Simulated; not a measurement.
# LiY2Ge2: a trial structure relaxed, part 2 of 2

The task: take a trial cell of LiY2Ge2 to zero force and stress.

DFT PBE, scalar-relativistic, plane waves, PAW.

## 4. Full relaxation

The end of the coarse run is made exact in the group found at a tolerance of 0.06 Å and reduced to its primitive cell.

input.yaml reads:

```yaml
crystal:
  lattice:
    - [5.1631401591, 0.0, 0.0]
    - [-2.5815700795, 4.4714105411, 0.0]
    - [0.0, 0.0, 6.5417019427]
  atoms:
    - { symbol: Li, position: [0.0, 0.0, 0.5] }
    - { symbol: "Y", position: [0.3333333333, 0.6666666667, 0.5] }
    - { symbol: "Y", position: [0.6666666667, 0.3333333333, 0.5] }
    - { symbol: Ge, position: [0.0, 0.0, 0.1831210097] }
    - { symbol: Ge, position: [0.0, 0.0, 0.8168789903] }
basis:
  ecutwfc: 420
kpoints:
  mp_grid: { grid: [12, 12, 6] }
hamiltonian:
  xc: pbe
scf:
  occupations: { method: gaussian, width: 0.1 }
output:
  forces: true
  stress: true
  eigenvalues: true
  write_density: true
  write_potential: true
  elf: true
  volumetric_format: npy
relax:
  adjacent_minimum: "off"
  f_tol: 0.01
  max_steps: 80
  cell: { stress_tol: 0.05 }
```

Run with:

```bash
$ dft run input.yaml --threads 1 --pin off --max-ram 2048MiB --backend cpu --events-out ev --progress --plain --runs-dir out
```

Log:

```text
Warning: RAYON_NUM_THREADS=1 ignored (pool sized by the plan → 1); use --threads N
Engine: dft, aarch64-unknown-linux-gnu
Pseudopotentials: kind: paw
Pseudopotential: Li, paw, valence charge 3, recommended cutoff 420 eV (normal), Li.paw
Pseudopotential: Y, paw, valence charge 11, recommended cutoff 420 eV (normal), Y.paw
Pseudopotential: Ge, paw, valence charge 14, recommended cutoff 420 eV (normal), Ge.paw
Functional definition: PBE
  parameter kappa = 0.804
  parameter beta = 0.06672455060314922
  exchange = pbe_x(kappa = kappa, mu = beta*pi^2/3)
  correlation = pbe_c(beta = beta)
Crystal: 5 atoms, lattice volume = 151.025 Å³
Basis set: ecut = 420 eV, 2955 PW (Γ), exchange–correlation on 72×72×90 points (8 copies of the dense FFT grid, shifted against one another)
Bands: 32, of which v1, the nominal top of the filled ones, is band 27 counted from 1 (26 counted from 0)
Symmetry: 24 space group operations
Space group: P6/mmm (ITA 191), of the structure as read, at distance tolerance 5.3e-5 Å
k-points: 76 of 864
Non-local potential: Li, projectors of the file, l = 0: 3, l = 1: 2, l = 2: 1
Non-local potential: Y, projectors of the file, l = 0: 3, l = 1: 2, l = 2: 2, l = 3: 1
Non-local potential: Ge, projectors of the file, l = 0: 2, l = 1: 2, l = 2: 3, l = 3: 1
PAW form: soft (Blöchl's): semilocal exchange-correlation on the pseudo side does not see the compensation charge
PAW one-centre angular grid: Li, 110 points (default); XC on 64 Gauss nodes
PAW one-centre angular grid: Y, 590 points (default); XC on 64 Gauss nodes
PAW one-centre angular grid: Ge, 590 points (default); XC on 64 Gauss nodes
Initial density: superposition of atomic densities (neutral atoms: chi_scale 0, normalization atom), corrected by the library's trained network
Initial wavefunctions: pseudopotential atomic-orbital guess
Functional: x = pbe(κ = 0.804, μ = 0.2195149727645171), c = pbe(β = 0.06672455060314922)
SCF iter   1: F=—  HF=-16489.049258 eV  |F-HF|=—  |Δ(HF+E_count)|=         —  Δρ=4.12e-3  dr2=1.12e-1  ethr=1.77e-3  ⟨swp⟩=5.8  Hψ=10325  notcnv=0
preconditioner: auto → LDOS  [metal: Δε(μ)=0.009 eV  Ē_g=4.473 eV  σ=0.100 eV  W_gap=0.05  n_scr=22 (ndim 8)  ℏωp=11.7 eV  f_vac=0.125  D(μ)=3.52/eV (n_scr^D=22)  β→1.0]
SCF iter   2: F=—  HF=-16489.038411 eV  |F-HF|=—  |Δ(HF+E_count)|=   1.08e-2  Δρ=1.27e-3  dr2=6.07e-3  ethr=2.12e-4  ⟨swp⟩=2.0  Hψ=3551  notcnv=0  defer=25
SCF iter   3: F=—  HF=-16489.038048 eV  |F-HF|=—  |Δ(HF+E_count)|=   3.63e-4  Δρ=5.05e-4  dr2=8.25e-4  ethr=1.14e-5  ⟨swp⟩=2.0  Hψ=2948  notcnv=0  defer=30
SCF iter   4: F=—  HF=-16489.038093 eV  |F-HF|=—  |Δ(HF+E_count)|=   4.45e-5  Δρ=2.92e-4  dr2=2.18e-4  ethr=1.56e-6  ⟨swp⟩=2.0  Hψ=4180  notcnv=0  defer=30
SCF iter   5: F=—  HF=-16489.038022 eV  |F-HF|=—  |Δ(HF+E_count)|=   7.04e-5  Δρ=7.49e-5  dr2=7.33e-6  ethr=4.12e-7  ⟨swp⟩=2.0  Hψ=4181  notcnv=0  defer=30
SCF iter   6: F=—  HF=-16489.037971 eV  |F-HF|=—  |Δ(HF+E_count)|=   5.12e-5  Δρ=3.30e-5  dr2=1.60e-6  ethr=1.38e-8  ⟨swp⟩=2.0  Hψ=4209  notcnv=0  defer=28
SCF iter   7: F=—  HF=-16489.037972 eV  |F-HF|=—  |Δ(HF+E_count)|=   8.02e-7  Δρ=1.04e-5  dr2=1.13e-7  ethr=3.02e-9  ⟨swp⟩=2.0  Hψ=4178  notcnv=0  defer=28
SCF iter   8: F=-16489.037972 eV  HF=-16489.037972 eV  |F-HF|=5.80e-9  |Δ(HF+E_count)|=   1.81e-7  Δρ=2.11e-6  dr2=3.27e-9  ethr=1.89e-10  ⟨swp⟩=11.7  Hψ=15492  notcnv=0
SCF 1 converged in 8 iterations: F = -16489.037972 eV  dr2 = 3.27e-9
relax step   1: F+E_penalty+E_count = -16489.03797219 eV  Δ(F+E_penalty+E_count) = +0.000e0 eV  max|allowed force component| = 1.764e-2 eV/Å  Δτ_max = 0.0000 Å  P = +0.232 GPa  Ω = 151.025 Å³  (8 SCF iters, dr2 threshold 1.00e-7 eV, accepted)
Crystal: 5 atoms, lattice volume = 152.606 Å³
Basis set: ecut = 420 eV, 2979 PW (Γ), exchange–correlation on 72×72×90 points (8 copies of the dense FFT grid, shifted against one another)
Initial density: handed on by an earlier stage of this run
Initial wavefunctions: those handed on with the density
iter 1 solved again at ethr=2.41e-5 eV; its pass at ethr=3.10e-3 eV (dr2=1.28e-2 eV) is discarded
SCF iter   1: F=—  HF=-16489.041258 eV  |F-HF|=—  |Δ(HF+E_count)|=         —  Δρ=1.16e-3  dr2=1.33e-2  ethr=2.41e-5  ⟨swp⟩=2.4  Hψ=11103  notcnv=0
preconditioner: auto → LDOS  [metal: Δε(μ)=0.016 eV  Ē_g=4.412 eV  σ=0.100 eV  W_gap=0.09  n_scr=22 (ndim 8)  ℏωp=11.6 eV  f_vac=0.126  D(μ)=3.45/eV (n_scr^D=22)  β→1.0]
SCF iter   2: F=—  HF=-16489.039640 eV  |F-HF|=—  |Δ(HF+E_count)|=   1.62e-3  Δρ=5.51e-4  dr2=2.58e-3  ethr=2.41e-5  ⟨swp⟩=2.0  Hψ=2934  notcnv=0
SCF iter   3: F=—  HF=-16489.039260 eV  |F-HF|=—  |Δ(HF+E_count)|=   3.79e-4  Δρ=1.11e-4  dr2=4.54e-5  ethr=4.86e-6  ⟨swp⟩=2.0  Hψ=2986  notcnv=0
SCF iter   4: F=—  HF=-16489.039186 eV  |F-HF|=—  |Δ(HF+E_count)|=   7.43e-5  Δρ=3.97e-5  dr2=2.95e-6  ethr=8.56e-8  ⟨swp⟩=2.0  Hψ=4214  notcnv=0
SCF iter   5: F=-16489.039187 eV  HF=-16489.039187 eV  |F-HF|=3.57e-8  |Δ(HF+E_count)|=   6.91e-7  Δρ=1.17e-5  dr2=1.84e-7  ethr=4.93e-10  ⟨swp⟩=11.3  Hψ=17834  notcnv=0
SCF 2 converged in 5 iterations: F = -16489.039187 eV  dr2 = 1.84e-7
relax step   2: F+E_penalty+E_count = -16489.03918679 eV  Δ(F+E_penalty+E_count) = -1.215e-3 eV  max|allowed force component| = 3.986e-2 eV/Å  Δτ_max = 0.0003 Å  P = +0.003 GPa  Ω = 152.606 Å³  energy of the carried Pulay correction = -8.783e-5 eV  (5 SCF iters, dr2 threshold 2.61e-7 eV, accepted)
Crystal: 5 atoms, lattice volume = 152.476 Å³
iter 1 solved again at ethr=2.49e-7 eV; its pass at ethr=3.10e-3 eV (dr2=1.32e-4 eV) is discarded
SCF iter   1: F=—  HF=-16489.039403 eV  |F-HF|=—  |Δ(HF+E_count)|=         —  Δρ=1.33e-4  dr2=1.44e-4  ethr=2.49e-7  ⟨swp⟩=2.0  Hψ=11688  notcnv=0
preconditioner: auto → LDOS  [metal: Δε(μ)=0.002 eV  Ē_g=4.394 eV  σ=0.100 eV  W_gap=0.01  n_scr=22 (ndim 8)  ℏωp=11.6 eV  f_vac=0.125  D(μ)=3.39/eV (n_scr^D=22)  β→1.0]
SCF iter   2: F=—  HF=-16489.039389 eV  |F-HF|=—  |Δ(HF+E_count)|=   1.42e-5  Δρ=5.74e-5  dr2=2.78e-5  ethr=2.49e-7  ⟨swp⟩=2.0  Hψ=2920  notcnv=0
SCF iter   3: F=—  HF=-16489.039321 eV  |F-HF|=—  |Δ(HF+E_count)|=   6.77e-5  Δρ=1.32e-5  dr2=5.05e-7  ethr=5.24e-8  ⟨swp⟩=2.0  Hψ=3010  notcnv=0
SCF iter   4: F=-16489.039321 eV  HF=-16489.039321 eV  |F-HF|=1.44e-8  |Δ(HF+E_count)|=   1.01e-7  Δρ=5.05e-6  dr2=5.00e-8  ethr=1.87e-10  ⟨swp⟩=10.0  Hψ=17404  notcnv=0
SCF 3 converged in 4 iterations: F = -16489.039321 eV  dr2 = 5.00e-8
relax step   3: F+E_penalty+E_count = -16489.03932077 eV  Δ(F+E_penalty+E_count) = -1.340e-4 eV  max|allowed force component| = 1.298e-2 eV/Å  Δτ_max = 0.0010 Å  P = +0.016 GPa  Ω = 152.476 Å³  energy of the carried Pulay correction = -8.068e-5 eV  (4 SCF iters, dr2 threshold 9.93e-8 eV, accepted)
Crystal: 5 atoms, lattice volume = 152.533 Å³
iter 1 solved again at ethr=1.33e-8 eV; its pass at ethr=3.10e-3 eV (dr2=7.05e-6 eV) is discarded
SCF iter   1: F=—  HF=-16489.039396 eV  |F-HF|=—  |Δ(HF+E_count)|=         —  Δρ=3.90e-5  dr2=6.98e-6  ethr=1.33e-8  ⟨swp⟩=2.1  Hψ=11695  notcnv=0
preconditioner: auto → LDOS  [metal: Δε(μ)=0.002 eV  Ē_g=4.395 eV  σ=0.100 eV  W_gap=0.01  n_scr=22 (ndim 8)  ℏωp=11.6 eV  f_vac=0.125  D(μ)=3.40/eV (n_scr^D=22)  β→1.0]
SCF iter   2: F=—  HF=-16489.039334 eV  |F-HF|=—  |Δ(HF+E_count)|=   6.20e-5  Δρ=1.81e-5  dr2=2.14e-6  ethr=1.32e-8  ⟨swp⟩=2.0  Hψ=4221  notcnv=0
SCF iter   3: F=—  HF=-16489.039334 eV  |F-HF|=—  |Δ(HF+E_count)|=   2.97e-7  Δρ=5.36e-6  dr2=9.11e-8  ethr=4.05e-9  ⟨swp⟩=2.0  Hψ=2959  notcnv=0
SCF iter   4: F=-16489.039334 eV  HF=-16489.039334 eV  |F-HF|=4.47e-10  |Δ(HF+E_count)|=   1.50e-9  Δρ=1.96e-6  dr2=6.33e-9  ethr=1.99e-11  ⟨swp⟩=8.2  Hψ=14084  notcnv=0
SCF 4 converged in 4 iterations: F = -16489.039334 eV  dr2 = 6.33e-9
relax step   4: F+E_penalty+E_count = -16489.03933410 eV  Δ(F+E_penalty+E_count) = -1.332e-5 eV  max|allowed force component| = 2.186e-4 eV/Å  Δτ_max = 0.0005 Å  P = +0.004 GPa  Ω = 152.533 Å³  energy of the carried Pulay correction = -8.383e-5 eV  (4 SCF iters, dr2 threshold 1.05e-8 eV, accepted)
Initial wavefunctions: pseudopotential atomic-orbital guess (no wavefunctions were taken with the density)
iter 1 solved again at ethr=6.33e-8 eV; its pass at ethr=3.10e-3 eV (dr2=3.35e-5 eV) is discarded
SCF iter   1: F=—  HF=-16489.034347 eV  |F-HF|=—  |Δ(HF+E_count)|=         —  Δρ=2.64e-4  dr2=8.29e-6  ethr=6.33e-8  ⟨swp⟩=4.2  Hψ=16997  notcnv=0
preconditioner: auto → LDOS  [metal: Δε(μ)=0.003 eV  Ē_g=4.395 eV  σ=0.100 eV  W_gap=0.02  n_scr=22 (ndim 8)  ℏωp=11.6 eV  f_vac=0.125  D(μ)=3.39/eV (n_scr^D=22)  β→1.0]
SCF iter   2: F=—  HF=-16489.039415 eV  |F-HF|=—  |Δ(HF+E_count)|=   5.07e-3  Δρ=2.74e-5  dr2=8.05e-6  ethr=1.56e-8  ⟨swp⟩=3.0  Hψ=3365  notcnv=0
SCF iter   3: F=—  HF=-16489.039382 eV  |F-HF|=—  |Δ(HF+E_count)|=   3.33e-5  Δρ=2.43e-5  dr2=9.22e-7  ethr=1.52e-8  ⟨swp⟩=2.0  Hψ=2921  notcnv=0
SCF iter   4: F=—  HF=-16489.039415 eV  |F-HF|=—  |Δ(HF+E_count)|=   3.31e-5  Δρ=7.61e-6  dr2=2.39e-7  ethr=1.74e-9  ⟨swp⟩=2.0  Hψ=2982  notcnv=0
SCF iter   5: F=—  HF=-16489.039416 eV  |F-HF|=—  |Δ(HF+E_count)|=   1.62e-6  Δρ=2.44e-6  dr2=9.22e-9  ethr=4.51e-10  ⟨swp⟩=2.0  Hψ=4227  notcnv=0
SCF iter   6: F=—  HF=-16489.039416 eV  |F-HF|=—  |Δ(HF+E_count)|=   4.41e-9  Δρ=6.46e-7  dr2=1.05e-9  ethr=1.74e-11  ⟨swp⟩=2.0  Hψ=4237  notcnv=0
SCF iter   7: F=—  HF=-16489.039416 eV  |F-HF|=—  |Δ(HF+E_count)|=   1.06e-9  Δρ=1.67e-7  dr2=6.23e-11  ethr=1.98e-12  ⟨swp⟩=2.0  Hψ=4221  notcnv=0
SCF iter   8: F=-16489.039416 eV  HF=-16489.039416 eV  |F-HF|=3.64e-12  |Δ(HF+E_count)|=  7.28e-11  Δρ=3.11e-8  dr2=1.25e-12  ethr=1.00e-12  ⟨swp⟩=6.7  Hψ=10489  notcnv=0
SCF 5 converged in 8 iterations: F = -16489.039416 eV  dr2 = 1.25e-12
relax step   5: F+E_penalty+E_count = -16489.03941639 eV  Δ(F+E_penalty+E_count) = -8.229e-5 eV  max|allowed force component| = 1.874e-4 eV/Å  Δτ_max = 0.0000 Å  P = +0.004 GPa  Ω = 152.533 Å³  stress off target by 6.96e-3 GPa  SCF on the basis re-selected at this cell (its energy is not comparable with the rows above)  (8 SCF iters)
basis re-selected at this cell: Δ(F+E_penalty+E_count) = -8.229e-5 eV, ΔP = +0.000 GPa vs the last step (what re-selecting the basis moved, of the pressure what is left beyond the Pulay correction that the steps carried, after the strain that the cell walked since its last selection, with what the two solves' SCF thresholds leave and, on support functions, any second-order correction that the steps lacked; it is no measure of the basis error at this ecutwfc). This SCF's stress stands 6.96e-3 GPa from its target on what of the cell is left free (relax.cell.stress_tol is 5.00e-2 GPa) and its largest allowed force component is 1.87e-4 eV/Å (relax.f_tol is 1.00e-2 eV/Å): within both
SCF converged after 8 iterations
Free energy (F): -16489.039416 eV
Harris-Foulkes:  -16489.039416 eV  (|F-HF|=3.64e-12)
Internal energy: -16489.022439 eV  (E = F + TS)
E sigma→0 (E₀):  -16489.030928 eV
Entropy (-TS):   -0.016977 eV (-3.395 meV/atom)
Fermi energy:    5.857577 eV
--- Per-component energies (eV) ---
  E_band       = -760.822669
  E_kinetic    = 855.013007
  E_local      = -7501.204815  (includes V_loc(G=0)·N_el)
  E_nonlocal   = 901.937251
  E_hartree    = 3130.829257
  E_xc         = -506.509994
  E_vxc        = -538.406499  (∫ρ·V_xc dr)
  E_paw        = -9708.801113  (= ΣΔE_a)
  E_vpaw       = -739.820792  (= ΣTr[D̂ρ^β])
  E_aug_tail   = 0.000676  (compensation charges beyond the density's cutoff)
  E_ewald      = -3660.286708
  E_smearing   = -0.016977  (= −TS)
  E_closure    = -0.000000  (closes the sum)
  Σ components = -16489.039416   (vs F -16489.039416, Δ=0.00e0)
--- Forces (eV/Å), atoms counted from 1 ---
  atom   1  Li     0.00000000     0.00000000     0.00000000
  atom   2  Y      0.00000000     0.00000000    -0.00000000
  atom   3  Y     -0.00000000    -0.00000000     0.00000000
  atom   4  Ge     0.00000000    -0.00000000    -0.00018741
  atom   5  Ge     0.00000000     0.00000000     0.00018741
  max |Σ_I F_I| component: 4.74e-17 eV/Å
--- Stress (GPa, compression-positive) ---
        0.002746      -0.000000       0.000000
       -0.000000       0.002746      -0.000000
        0.000000      -0.000000       0.006962
  P = ⅓ Tr σ = 0.0042 GPa (0.042 kbar)
--- Band table (eV; the first three rows and the last of 76) ---
  k-point 0: bands = ["-39.5047", "-37.3414", "-37.0894", "-18.5104", "-18.3843", "-18.3843", "-18.3207", "-18.3207", "-18.3064", "-18.3064", "-18.2746", "-18.2746", "-18.2397", "-17.7096", "-17.7096", "-17.3728", "-17.1161", "-16.8211", "-16.8211", "-3.2681", "-0.6004", "2.2875", "4.2548", "4.2548", "6.4344", "6.4415", "6.4415", "6.7438", "6.7438", "7.3280", "7.4093", "7.4093"]
  k-point 1: bands = ["-39.5047", "-37.3414", "-37.0894", "-18.5125", "-18.3840", "-18.3840", "-18.3205", "-18.3205", "-18.3066", "-18.3066", "-18.2750", "-18.2750", "-18.2375", "-17.7096", "-17.7096", "-17.3729", "-17.1161", "-16.8211", "-16.8211", "-3.2468", "-0.7209", "2.5879", "4.3283", "4.3283", "6.2803", "6.2803", "6.3759", "6.4216", "6.4216", "6.9896", "7.4168", "7.4168"]
  k-point 2: bands = ["-39.5047", "-37.3414", "-37.0894", "-18.5168", "-18.3834", "-18.3834", "-18.3200", "-18.3200", "-18.3071", "-18.3071", "-18.2756", "-18.2756", "-18.2333", "-17.7096", "-17.7096", "-17.3730", "-17.1161", "-16.8211", "-16.8211", "-3.2013", "-0.9333", "3.3385", "4.5318", "4.5318", "5.5867", "5.6768", "5.6768", "6.3835", "6.3835", "7.0205", "7.4306", "7.4306"]
  k-point 75: bands = ["-39.5040", "-37.2175", "-37.2175", "-18.5187", "-18.3834", "-18.3834", "-18.3198", "-18.3198", "-18.3064", "-18.3064", "-18.2761", "-18.2761", "-18.2311", "-17.8335", "-17.2721", "-17.2721", "-17.2446", "-17.2446", "-16.6793", "-3.0823", "-0.5478", "3.7619", "4.1816", "4.1816", "4.2474", "4.2474", "5.3146", "6.5634", "6.5634", "7.2155", "7.8806", "7.8806"]
--- Relaxed structure (4 steps of the walk, 4 accepted, 1 SCFs on fresh bases) ---
  F+E_penalty+E_count = -16489.03941639 eV   max|allowed force component| = 1.874e-4 eV/Å   (the final SCF, on the basis selected at the relaxed cell)
  cell:  # Å, volume = 152.5333 Å³
    - [5.186660208252639, -2.899912095649032e-11, 0.0]
    - [-2.5933301041012053, 4.491779501159172, 0.0]
    - [0.0, 0.0, 6.547242905616567]
  atoms:
    - { symbol: Li, position: [4.0296668900764244e-35, 1.6869901670379016e-35, 0.5] }
    - { symbol: Y, position: [0.33333333333333326, 0.6666666666666666, 0.5] }
    - { symbol: Y, position: [0.6666666666666667, 0.3333333333333333, 0.5] }
    - { symbol: Ge, position: [3.061062764215281e-35, 1.1485890499001948e-35, 0.18284720471523672] }
    - { symbol: Ge, position: [2.8455296890410186e-35, 2.512538546797148e-36, 0.8171527952847631] }
```

It took 1.9 min on 1 thread of Arm Neoverse V1, shared host; peak memory 0.59 GiB.

Step by step:

| step | E - E(step 1) (eV/cell) | largest force component (eV/Å) | pressure (GPa) | volume (Å³) |
| --- | --- | --- | --- | --- |
| 1 | 0.0000 | 0.0176 | 0.23 | 151.03 |
| 2 | -0.0012 | 0.0399 | 0.00 | 152.61 |
| 3 | -0.0013 | 0.0130 | 0.02 | 152.48 |
| 4 | -0.0014 | 0.0002 | 0.00 | 152.53 |
| 5 | -0.0014 | 0.0002 | 0.00 | 152.53 |

Step 1 is the start. Step 5 repeats the geometry before it on a plane-wave basis chosen anew for that cell, so its energy need not be comparable with the rows above.

|  | before | after | change |
| --- | --- | --- | --- |
| a (Å) | 5.163 | 5.187 | +0.5 % |
| b (Å) | 5.163 | 5.187 | +0.5 % |
| c (Å) | 6.542 | 6.547 | +0.1 % |
| volume (Å³/atom) | 30.21 | 30.51 | +1.0 % |
| shortest distance (Å) | 2.073 | 2.076 | +0.2 % |
| space group (0.01 Å) | P6/mmm | P6/mmm | same |

Forces and stress were held to the start's 24 operations: a distortion of lower symmetry was not tested.

Density in a lattice plane of the grid's cell (edges 5.19 and 6.55 Å, at 0.000 of the third edge), which holds Li and Ge.

Values in e/Å³, 12 rows by 10 columns:
```
 1.86  0.72  0.20  0.06  0.02  0.01  0.02  0.06  0.20  0.72
45.55  4.54  0.33  0.08  0.03  0.03  0.03  0.08  0.33  4.54
 8.58  1.58  0.29  0.11  0.05  0.04  0.05  0.11  0.29  1.58
 0.48  0.34  0.19  0.12  0.08  0.08  0.08  0.12  0.19  0.34
 0.91  0.20  0.13  0.12  0.12  0.13  0.12  0.12  0.13  0.20
 8.82  1.11  0.11  0.12  0.15  0.16  0.15  0.12  0.11  1.11
 0.91  0.20  0.13  0.12  0.12  0.13  0.12  0.12  0.13  0.20
 0.48  0.34  0.19  0.12  0.08  0.08  0.08  0.12  0.19  0.34
 8.58  1.58  0.29  0.11  0.05  0.04  0.05  0.11  0.29  1.58
45.55  4.54  0.33  0.08  0.03  0.03  0.03  0.08  0.33  4.54
 1.86  0.72  0.20  0.06  0.02  0.01  0.02  0.06  0.20  0.72
 0.49  0.36  0.14  0.04  0.01  0.01  0.01  0.04  0.14  0.36
```
Columns run along the first of these edges and rows up along the second, over one cell in 10 and 12 even steps from the bottom left corner. Atoms in the plane (fractional): Li at (0.00, 0.50), Ge at (0.00, 0.18), Ge at (0.00, 0.82).

ELF in the same plane.

Ten even steps from ' ' (0.02) to '@' (0.94):
```
++++++++++==::..          ..::==++++++++
..::--======--::..      ..::--======--::
    ..--==++++--::..  ..::--++++==--..  
    ..--++****++--......--++****++--..  
  ..--==**##**++==::::::==++**##**==--..
====++**####**++==::::::==++**####**++==
--==++********==--::..::--==********++==
    ..--==++==--::......::--==++==--..  
##++..  ::====::....  ....::====::  ..++
@@@@--  ..----::....  ....::----..  --@@
##++..  ::====::....  ....::====::  ..++
    ..--==++==--::......::--==++==--..  
--==++********==--::..::--==********++==
====++**####**++==::::::==++**####**++==
  ..--==**##**++==::::::==++**##**==--..
    ..--++****++--......--++****++--..  
    ..--==++++--::..  ..::--++++==--..  
..::--======--::..      ..::--======--::
++++++++++==::..          ..::==++++++++
######**++--::..          ..::--++**####
```
Columns run along the first of these edges and rows up along the second, over one cell in 20 and 20 even steps from the bottom left corner. Atoms in the plane (fractional): Li at (0.00, 0.50), Ge at (0.00, 0.18), Ge at (0.00, 0.82).

Both are smooth fields of the valence electrons: close to the nuclei they are not physical.

Outside the cores ELF peaks at 0.71 beside Ge, off the lines to its neighbours, 1.4 Å from Ge; 0.70 on the Ge–Ge line, 1.2 Å from Ge.

## 5. What came out

This closing draws on all 2 parts. Changes of volume or cell count from the first structure of part 1.

| quantity | value |
| --- | --- |
| symmetry at the end (tolerance 0.05 Å) | space group P6/mmm (No. 191) |
| conventional cell | a = 5.187 Å, b = 5.187 Å, c = 6.547 Å, α = 90.00°, β = 90.00°, γ = 120.00° |
| volume | 30.51 Å³/atom |
| energy over the elements | +0.59 eV/atom |
| gap on the mesh | none (metal) |

The space group P6/mmm (No. 191) is kept, and the volume per atom grows by 42.2 % from the first guess. With a positive formation energy it can't be a ground state. No finished test with a distortion of lower symmetry is shown, so the end may be a saddle point.
